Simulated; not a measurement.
# PbS: properties at the relaxed cell, part 3 of 4

The task, for PbS: measure the bulk modulus from energies at several volumes.


**5. Point at V/V0 = 1.06**

input.yaml reads:

```yaml
crystal:
  lattice:
    - [2.1160524825, -6.1875339803, 0.0]
    - [2.1160524825, 6.1875339803, 0.0]
    - [0.0, 0.0, 4.3230781522]
  atoms:
    - { symbol: Pb, position: [0.8670659047, 0.1329340953, 0.75] }
    - { symbol: Pb, position: [0.1329340953, 0.8670659047, 0.25] }
    - { symbol: S, position: [0.6484383629, 0.3515616371, 0.75] }
    - { symbol: S, position: [0.3515616371, 0.6484383629, 0.25] }
basis:
  ecutwfc: 500
kpoints:
  mp_grid: { grid: [8, 8, 6] }
hamiltonian:
  xc: r2scan
scf:
  occupations: { method: gaussian, width: 0.02 }
output:
  forces: true
  stress: true
  eigenvalues: true
relax:
  adjacent_minimum: "off"
  f_tol: 0.01
  max_steps: 30
  cell: { stress_tol: 0.1, fix: [volume] }
```

Run with:

```console
dft run input.yaml --threads 2 --pin off --max-ram 5120MiB --backend cpu --events-out ev --progress --plain --runs-dir out
```

Standard output (excerpt; [...] marks lines left out):

```text
[...]
relax step   5: F+E_penalty+E_count = -25655.89472952 eV  Δ(F+E_penalty+E_count) = -8.245e-7 eV  max|allowed force component| = 8.238e-3 eV/Å  Δτ_max = 0.0000 Å  P = -1.162 GPa  Ω = 113.205 Å³  fix = [volume]  reactions: volume -1.162 GPa  stress off target by 2.61e-2 GPa on what of the [...]
SCF converged after 4 iterations
Free energy (F): -25655.894730 eV
[...]
E sigma→0 (E₀):  -25655.894730 eV
[...]
  cell:  # Å, volume = 113.2054 Å³
    - [2.1057954218589443, -6.2639179838745855, 0.0]
    - [2.1057954218589443, 6.2639179838745855, 0.0]
    - [0.0, 0.0, 4.291161688123062]
  atoms:
    - { symbol: Pb, position: [0.8643077636952238, 0.13569223630477611, 0.75] }
    - { symbol: Pb, position: [0.13569223630477611, 0.8643077636952238, 0.25] }
    - { symbol: S, position: [0.6504255536532164, 0.3495744463467834, 0.75] }
    - { symbol: S, position: [0.3495744463467834, 0.6504255536532164, 0.25] }
```

It took 29 s on 2 threads of AMD EPYC 9R45 (Zen 5), shared host; peak memory 0.94 GiB.

**6. Volume × 0.91**

input.yaml reads:

```yaml
crystal:
  lattice:
    - [2.0240397362, -5.7234243915, 0.0]
    - [2.0240397362, 5.7234243915, 0.0]
    - [0.0, 0.0, 4.1946686602]
  atoms:
    - { symbol: Pb, position: [0.8739257978, 0.1260742022, 0.75] }
    - { symbol: Pb, position: [0.1260742022, 0.8739257978, 0.25] }
    - { symbol: S, position: [0.6426615333, 0.3573384667, 0.75] }
    - { symbol: S, position: [0.3573384667, 0.6426615333, 0.25] }
basis:
  ecutwfc: 500
kpoints:
  mp_grid: { grid: [8, 8, 6] }
hamiltonian:
  xc: r2scan
scf:
  occupations: { method: gaussian, width: 0.02 }
output:
  forces: true
  stress: true
  eigenvalues: true
relax:
  adjacent_minimum: "off"
  f_tol: 0.01
  max_steps: 30
  cell: { stress_tol: 0.1, fix: [volume] }
```

Run with:

```console
dft run input.yaml --threads 2 --pin off --max-ram 5120MiB --backend cpu --events-out ev --progress --plain --runs-dir out
```

Standard output (excerpt; [...] marks lines left out):

```text
[...]
relax step   5: F+E_penalty+E_count = -25655.81571975 eV  Δ(F+E_penalty+E_count) = -4.338e-6 eV  max|allowed force component| = 2.338e-3 eV/Å  Δτ_max = 0.0000 Å  P = +4.061 GPa  Ω = 97.186 Å³  fix = [volume]  reactions: volume +4.061 GPa  stress off target by 4.39e-2 GPa on what of the [...]
SCF converged after 4 iterations
Free energy (F): -25655.815720 eV
[...]
E sigma→0 (E₀):  -25655.815720 eV
[...]
  cell:  # Å, volume = 97.1858 Å³
    - [2.025593580329068, -5.6890344404510484, 0.0]
    - [2.025593580329068, 5.6890344404510484, 0.0]
    - [0.0, 0.0, 4.216788034076481]
  atoms:
    - { symbol: Pb, position: [0.8758315233003405, 0.12416847669965947, 0.75] }
    - { symbol: Pb, position: [0.12416847669965947, 0.8758315233003405, 0.24999999999999997] }
    - { symbol: S, position: [0.6411391720716674, 0.3588608279283326, 0.75] }
    - { symbol: S, position: [0.3588608279283326, 0.6411391720716674, 0.24999999999999997] }
```

Wall time 29 s (2 threads of AMD EPYC 9R45 (Zen 5), shared host); peak memory 0.86 GiB.

(Part 3 of 4 ends here.)
